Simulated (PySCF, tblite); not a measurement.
# C2H7GeNO: geometry, infrared bands, NMR shifts and spin-spin couplings, part 2 of 2

tblite 0.8.0 and PySCF 2.14.0. Atoms count from 0. The steps go on from the part before.

## 4. NMR shieldings: PBE0/pcSseg-1

Job settings and geometry (Å):

```
{"job": {"kind": "nmr", "xc": "PBE0", "basis": "pcSseg-1"}, "charge": 0, "multiplicity": 1}
C     -1.651865     0.307634     0.789053
C     -0.987029    -0.652802    -0.144640
O     -1.579010    -1.339170    -0.936888
Ge     1.020706    -0.720820    -0.039700
N      1.581568     0.986526    -0.350098
H     -1.413394     0.012974     1.810596
H     -1.222364     1.295385     0.625694
H     -2.730198     0.331682     0.646845
H      1.565354    -1.016935     1.336459
H      1.551640    -1.761396    -1.006690
H      1.296243     1.394659    -1.230469
H      2.569547     1.161577    -0.232031
```

Method: GIAO PBE0/pcSseg-1 NMR shielding, non-relativistic, gas phase.

The program printed:

```text
coarse grid: 45384 points
cycle   1  E = -2286.4729846381  dE = -1.579e-01  |g| = 1.173e+00  |ddm| = 3.166e+00
cycle   2  E = -2285.9757448813  dE =  4.972e-01  |g| = 1.948e+00  |ddm| = 2.186e+00
cycle   3  E = -2286.6207668990  dE = -6.450e-01  |g| = 4.034e-01  |ddm| = 1.824e+00
cycle   4  E = -2286.6485843829  dE = -2.782e-02  |g| = 1.070e-01  |ddm| = 2.985e-01
cycle   5  E = -2286.6502773596  dE = -1.693e-03  |g| = 3.022e-02  |ddm| = 9.010e-02
cycle   6  E = -2286.6504709650  dE = -1.936e-04  |g| = 8.882e-03  |ddm| = 2.704e-02
cycle   7  E = -2286.6504851722  dE = -1.421e-05  |g| = 1.953e-03  |ddm| = 8.738e-03
cycle   8  E = -2286.6504859457  dE = -7.735e-07  |g| = 4.440e-04  |ddm| = 1.949e-03
final grid: 95264 points
cycle   9  E = -2286.6504882634  dE =  7.592e-08  |g| = 8.384e-04  |ddm| = 1.371e-03
cycle  10  E = -2286.6504878526  dE =  4.109e-07  |g| = 1.714e-03  |ddm| = 1.836e-03
cycle  11  E = -2286.6504883974  dE = -5.449e-07  |g| = 1.115e-04  |ddm| = 1.193e-03
cycle  12  E = -2286.6504884003  dE = -2.877e-09  |g| = 1.070e-05  |ddm| = 8.921e-05
cycle  13  E = -2286.6504884003  dE = -1.728e-11  |g| = 4.512e-06  |ddm| = 1.032e-05
converged SCF energy = -2286.6504884003

GIAO shielding tensors (ppm)
atom      isotropic    diamagn.    paramagn.     s11        s22        s33       span
  0 C      146.795     251.932    -105.137    113.561    136.207    190.618     77.056
  1 C      -49.830     252.388    -302.218   -129.965   -108.570     89.045    219.011
  2 O     -491.667     400.570    -892.237  -1300.223   -490.481    315.704   1615.928
  3 Ge    1458.985    2755.730   -1296.746   1325.346   1469.506   1582.102    256.756
  4 N      267.771     317.467     -49.696    233.415    263.949    305.949     72.534
  5 H       29.133      29.632      -0.499     25.970     29.497     31.933      5.963
  6 H       28.409      30.583      -2.174     24.621     29.827     30.778      6.157
  7 H       29.515      28.677       0.837     26.693     27.086     34.766      8.073
  8 H       26.780      29.132      -2.351     21.072     22.193     37.076     16.004
  9 H       26.911      28.831      -1.919     20.325     22.013     38.396     18.071
 10 H       31.878      31.950      -0.072     24.180     27.667     43.787     19.607
 11 H       31.746      30.141       1.606     23.491     27.106     44.642     21.151
```

Wall time 36 s (1 thread of Arm Neoverse N1, shared host); peak memory 0.78 GiB.

Shifts follow as δ = σ(reference) − σ, with reference shieldings (ppm) from runs at the same level and on the same kind of geometry: 1H TMS 31.72, 13C TMS 186.9, 15N NH3 267.7, 17O H2O 336.1, 73Ge GeMe4 1331. The references are single molecules in the gas phase, so shifts against H2O, NH3, PH3, H3PO4 or CFCl3 are not on the usual liquid scales and can be off by tens of ppm. Atoms listed in one row are averaged.

| atoms | environment | σ (ppm) | δ (ppm) |
| --- | --- | --- | --- |
| C1 | carbonyl carbon | -49.8 | 236.8 |
| C0 | methyl carbon α to a carbonyl | 146.8 | 40.1 |
| H8, H9 | hydrogen on a germanium bonded to C, N | 26.85 | 4.87 |
| H5, H6, H7 | hydrogen on a methyl carbon α to a carbonyl | 29.02 | 2.70 |
| H10, H11 | hydrogen on a nitrogen bonded to Ge | 31.81 | -0.10 |
| O2 | carbonyl oxygen | -491.7 | 827.7 |
| Ge3 | germanium bonded to C, N, 2 H | 1459 | -128 |
| N4 | nitrogen bonded to Ge, 2 H | 267.8 | 0.0 |

Charges from the same density, by scheme (e):

| atoms | Mulliken | IAO | Hirshfeld | ESP fit |
| --- | --- | --- | --- | --- |
| C0 | -0.24 | -0.48 | -0.13 | -0.32 |
| C1 | -0.07 | 0.19 | 0.10 | 0.48 |
| O2 | -0.34 | -0.38 | -0.23 | -0.47 |
| Ge3 | 0.59 | 0.68 | 0.36 | 0.47 |
| N4 | -0.68 | -0.81 | -0.33 | -1.01 |

Mayer bond orders: C0–C1 0.97, C1–O2 1.95, C1–Ge3 0.81, Ge3–N4 0.93.

Orbitals, density, ELF and potential are computed afterwards from the orbital file.

Frontier orbitals at PBE0/pcSseg-1, with the share of their density that lies nearest to each atom:

| orbital | energy (eV) | lies on |
| --- | --- | --- |
| HOMO | -6.74 | O2 47 %; C1 14 %; Ge3 12 % |
| LUMO | -1.03 | C1 42 %; O2 29 %; Ge3 7 % |

ELF in a plane through or near 7 of the atoms.

Ten even steps from '0' (0.00) to '9' (1.00):
```
0000000000000000000000000000
0000000000000000000000000000
0000000000000000000000000000
0000000000000000000000000000
0000000002330000342000000000
0000012224674005998200000000
0000289978887009999412100000
0000499982687008999568830000
0000289982384002762799970000
0000024678863112631799981000
0000000242132586698589940000
0000000131363595155112200000
0000001374231586553000000000
0000014999853334554100000000
0000027999993001233200000000
0000004999992000111000000000
0000000589971000000000000000
0000000012200000000000000000
0000000000000000000000000000
0000000000000000000000000000
```
The map spans 10.7 Å across and 9.0 Å up, centred on the molecule. Atoms in the plane (x, y in Å): C0 (1.8, 0.4), C1 (0.9, -0.7), N4 (-1.7, 0.9), H6 (1.3, 1.4), H7 (2.8, 0.4), H9 (-1.7, -1.9), H11 (-2.6, 1.1).

log10 of the density (e/Å³) in the same plane.

Ten even steps from ' ' (-4.0) to '@' (1.5):
```
                                                        
                                                        
                                                        
            ....::::::::..........::......              
          ..::----====----::::::------::::....          
        ::--====++++++++==----==++++====--::::..        
      ..--==++**######**++====++**##**++====--::..      
      ..--++**####%%%%##**====++######****++==--::..    
      ..--++**####@@%%##**++==++##########**++==::..    
      ..--==++**########**++++**####%%####****==--..    
        ::--==++****##%%##****########****++++--::..    
        ::----==++##%%@@%%######%%##**++++====--..      
        ::----++****##%%##****####****++==--::..        
        ::--==++**####****++++******++++--::..          
        ..----++**##****++======++++++==--::            
        ..::--==++++++++==----========--::..            
          ..::--======----::::::----::::..              
          ....::::----::::............                  
                ........                                
                                                        
```
The map spans 10.7 Å across and 9.0 Å up, centred on the molecule. Atoms in the plane (x, y in Å): C0 (1.8, 0.4), C1 (0.9, -0.7), N4 (-1.7, 0.9), H6 (1.3, 1.4), H7 (2.8, 0.4), H9 (-1.7, -1.9), H11 (-2.6, 1.1).

On the surface of density 0.002 e/bohr³ the electrostatic potential runs from -1.58 V near O2 to 1.56 V near H11.

## 5. Indirect couplings: B3LYP/pcSseg-1+pcJ-1

The job, as its differences from that of step 4:

```diff
@@ -1,2 +1,2 @@
-{"job": {"kind": "nmr", "xc": "PBE0", "basis": "pcSseg-1"}, "charge": 0, "multiplicity": 1}
+{"job": {"kind": "j", "xc": "B3LYP", "basis": "pcJ-1"}, "charge": 0, "multiplicity": 1}
 C     -1.651865     0.307634     0.789053
```

Level: B3LYP/pcJ-1 Ge:pcSseg-1 indirect spin-spin coupling, non-relativistic, gas phase.

The program printed:

```text
coarse grid: 45384 points
cycle   1  E = -2287.0376874240  dE = -1.654e-01  |g| = 1.274e+00  |ddm| = 2.946e+00
cycle   2  E = -2286.3227985515  dE =  7.149e-01  |g| = 2.268e+00  |ddm| = 2.625e+00
cycle   3  E = -2287.2005530102  dE = -8.778e-01  |g| = 4.941e-01  |ddm| = 2.268e+00
cycle   4  E = -2287.2412487305  dE = -4.070e-02  |g| = 1.392e-01  |ddm| = 3.684e-01
cycle   5  E = -2287.2440440465  dE = -2.795e-03  |g| = 4.661e-02  |ddm| = 1.201e-01
cycle   6  E = -2287.2444930684  dE = -4.490e-04  |g| = 1.294e-02  |ddm| = 4.010e-02
cycle   7  E = -2287.2445235286  dE = -3.046e-05  |g| = 2.845e-03  |ddm| = 1.306e-02
cycle   8  E = -2287.2445252216  dE = -1.693e-06  |g| = 6.177e-04  |ddm| = 2.659e-03
final grid: 95264 points
cycle   9  E = -2287.2445078231  dE =  1.388e-07  |g| = 1.125e-03  |ddm| = 1.851e-03
cycle  10  E = -2287.2445070693  dE =  7.539e-07  |g| = 2.340e-03  |ddm| = 2.688e-03
cycle  11  E = -2287.2445080543  dE = -9.850e-07  |g| = 2.415e-04  |ddm| = 1.722e-03
cycle  12  E = -2287.2445080678  dE = -1.346e-08  |g| = 1.653e-05  |ddm| = 1.878e-04
cycle  13  E = -2287.2445080678  dE = -3.274e-11  |g| = 4.780e-06  |ddm| = 1.227e-05
converged SCF energy = -2287.2445080678

Indirect spin-spin couplings (Hz)
  i      j    bonds     total        FC       PSO       DSO        SD
  0 C    1 C    1     34.189    36.294    -2.412     0.307         -
  0 C    2 O    2      0.596    -2.029     2.591     0.034         -
  0 C    4 N    3      0.448     0.441    -0.006    -0.003     0.016
  0 C    5 H    1    130.861   128.769     1.297     0.795         -
  0 C    6 H    1    132.691   130.700     1.184     0.807         -
  0 C    7 H    1    139.081   137.370     0.971     0.739         -
  0 C    8 H    3     -0.691    -0.620     0.062    -0.133         -
  0 C    9 H    3      5.326     5.749     0.300    -0.723         -
  0 C   11 H    4     -0.166    -0.079     0.278    -0.365         -
  1 C    2 O    1     40.372    16.226    24.250    -0.103         -
  1 C    4 N    2     -4.764    -4.912     0.110     0.010     0.028
  1 C    5 H    2     -5.265    -5.269    -0.239     0.243         -
  1 C    6 H    2     -5.587    -5.577    -0.272     0.262         -
  1 C    7 H    2     -5.976    -5.752    -0.273     0.049         -
  1 C    8 H    2      8.991     9.580    -0.044    -0.545         -
  1 C    9 H    2     14.349    14.885    -0.067    -0.468         -
  1 C   10 H    3     -0.318    -0.300    -0.104     0.086         -
  1 C   11 H    3      7.515     7.833     0.302    -0.620         -
  2 O    4 N    3      0.140     0.415    -0.177    -0.023    -0.075
  2 O    5 H    3     -2.644    -3.230     0.352     0.234         -
  2 O    6 H    3     -2.854    -3.474     0.382     0.238         -
  2 O    7 H    3     -2.408    -3.140     0.717     0.014         -
  2 O    8 H    3     -1.991    -2.332    -0.041     0.381         -
  2 O    9 H    3      0.025     0.062    -0.044     0.008         -
  2 O   10 H    4      0.159     0.077     0.005     0.077         -
  2 O   11 H    4     -0.207    -0.364    -0.145     0.303         -
  4 N    5 H    4      0.196     0.156    -0.001     0.040     0.001
  4 N    6 H    4     -0.712    -0.680     0.135    -0.170     0.003
  4 N    7 H    4      0.185     0.172    -0.084     0.095     0.002
  4 N    8 H    2     -7.703    -7.901    -0.025     0.202     0.021
  4 N    9 H    2      1.181     0.877    -0.097     0.375     0.027
  4 N   10 H    1    -71.180   -67.200    -3.095    -0.449    -0.436
  4 N   11 H    1    -72.742   -68.836    -3.032    -0.441    -0.433
  5 H    6 H    2    -20.560   -21.158     2.623    -2.025         -
  5 H    7 H    2    -12.539   -12.941     2.898    -2.495         -
  5 H    8 H    4      1.409     0.953    -0.692     1.148         -
  5 H    9 H    4     -1.262     0.502     0.935    -2.700         -
  5 H   10 H    5     -0.233     0.005     0.858    -1.096         -
  5 H   11 H    5     -0.431    -0.061     0.888    -1.258         -
  6 H    7 H    2    -11.963   -12.374     2.889    -2.478         -
  6 H    8 H    4     -1.012    -0.491     0.254    -0.776         -
  6 H    9 H    4     -1.801     0.108     1.002    -2.911         -
  6 H   10 H    5      0.369     0.031    -0.768     1.107         -
  6 H   11 H    5      0.186     0.214     0.835    -0.863         -
  7 H    8 H    4     -0.883    -0.483     1.062    -1.462         -
  7 H    9 H    4      3.135     4.066     1.165    -2.096         -
  7 H   11 H    5     -0.341    -0.050     1.300    -1.591         -
  8 H    9 H    2     21.440    24.765     1.031    -4.357         -
  8 H   10 H    3     10.958    13.156     2.280    -4.479         -
  8 H   11 H    3      0.875     1.083     0.222    -0.430         -
  9 H   10 H    3     -2.509    -1.435     0.697    -1.772         -
  9 H   11 H    3     -3.187    -2.070     0.774    -1.891         -
 10 H   11 H    2     -8.224   -10.129     5.544    -3.639         -
```

Wall time 68 s (1 thread of Arm Neoverse N1, shared host); peak memory 0.92 GiB.

Couplings of 1 Hz or more, nine at most for each number of bonds, with means over like pairs (isotopes 13C, 1H, 15N, 17O):

| pair | bonds | J (Hz) | Fermi contact (Hz) |
| --- | --- | --- | --- |
| C0–H5 | 1 | 134.2 | 132.3 |
| N4–H10 | 1 | -72.0 | -68.0 |
| C1–O2 | 1 | 40.4 | 16.2 |
| C0–C1 | 1 | 34.2 | 36.3 |
| H8–H9 | 2 | 21.4 | 24.8 |
| H5–H6 | 2 | -15.0 | -15.5 |
| C1–H8 | 2 | 11.7 | 12.2 |
| H10–H11 | 2 | -8.2 | -10.1 |
| C1–H5 | 2 | -5.6 | -5.5 |
| C1–N4 | 2 | -4.8 | -4.9 |
| N4–H8 | 2 | -3.3 | -3.5 |
| C1–H10 | 3 | 3.6 | 3.8 |
| O2–H5 | 3 | -2.6 | -3.3 |
| C0–H8 | 3 | 2.3 | 2.6 |
| H8–H10 | 3 | 1.5 | 2.7 |

The spin-dipole term was solved for some atoms only; pairs without it lack that part.

The response was solved for the nuclei of C, H, N alone, so couplings that need other nuclei can be missing.

Quadrupole couplings from the field gradients of the same density:

| atom | isotope | eQq/h (MHz) | η |
| --- | --- | --- | --- |
| Ge3 | 73Ge | -29.2 | 0.61 |
| O2 | 17O | 12.2 | 0.60 |
| N4 | 14N | -4.726 | 0.17 |

Joined with the shifts from before (PBE0/pcSseg-1, unscaled), the couplings predict the line list below for 300 MHz.

1H NMR δ 4.87 (s, 2H), 2.70 (s, 3H), -0.10 (br s, 2H).

## 6. Summary of results

The summary covers parts 1 to 2.

| quantity | value |
| --- | --- |
| strongest single infrared mode (GFN2-xTB) | 1944 cm⁻¹, 562 km/mol |
| zero-point energy (GFN2-xTB) | 52.5 kcal/mol |
| 13C shifts against TMS (PBE0/pcSseg-1) | 236.8, 40.1 ppm |
| 1H shifts against TMS (PBE0/pcSseg-1, means over atoms taken as alike) | 4.87, 2.70, -0.10 ppm |
| 17O shifts against H2O (PBE0/pcSseg-1) | 827.7 ppm |
| 73Ge shifts against GeMe4 (PBE0/pcSseg-1) | -128 ppm |
| 15N shifts against NH3 (PBE0/pcSseg-1) | 0.0 ppm |
| surface potential, least and greatest | -1.58 V and 1.56 V |
| largest coupling of the table (B3LYP/pcSseg-1+pcJ-1) | 1J(C,H) C0–H5, 134.2 Hz |

The optimisation took 147 steps and gained 0.466 eV; among the close pairs (by a distance rule), C1–Ge3 changed most, from 1.920 to 2.012 Å. No mode is imaginary among the 30: a minimum at this level. The strongest single mode, at 1944 cm⁻¹, moves mainly H8. GFN2-xTB is a fitted tight-binding method: band positions and strengths are rough. Its intensities can rank the bands wrongly. At PBE0/pcSseg-1: Shielding is most anisotropic at O2 (span 1616 ppm, paramagnetic term -892 ppm). At PBE0/pcSseg-1, counted by nearest atom on the grid, the HOMO lies on O2 47 %; C1 14 %, the LUMO on C1 42 %; O2 29 %. Of the pairs tabulated at B3LYP/pcSseg-1+pcJ-1, C0–H5 (mean over like pairs) couples most strongly (134.2 Hz; Fermi contact 132.3 Hz). Couplings across rotatable bonds belong to this one conformer; where others are populated, the observed values are averages. Spin-orbit coupling is left out, which matters for shieldings and couplings at and beside the heavy atoms.
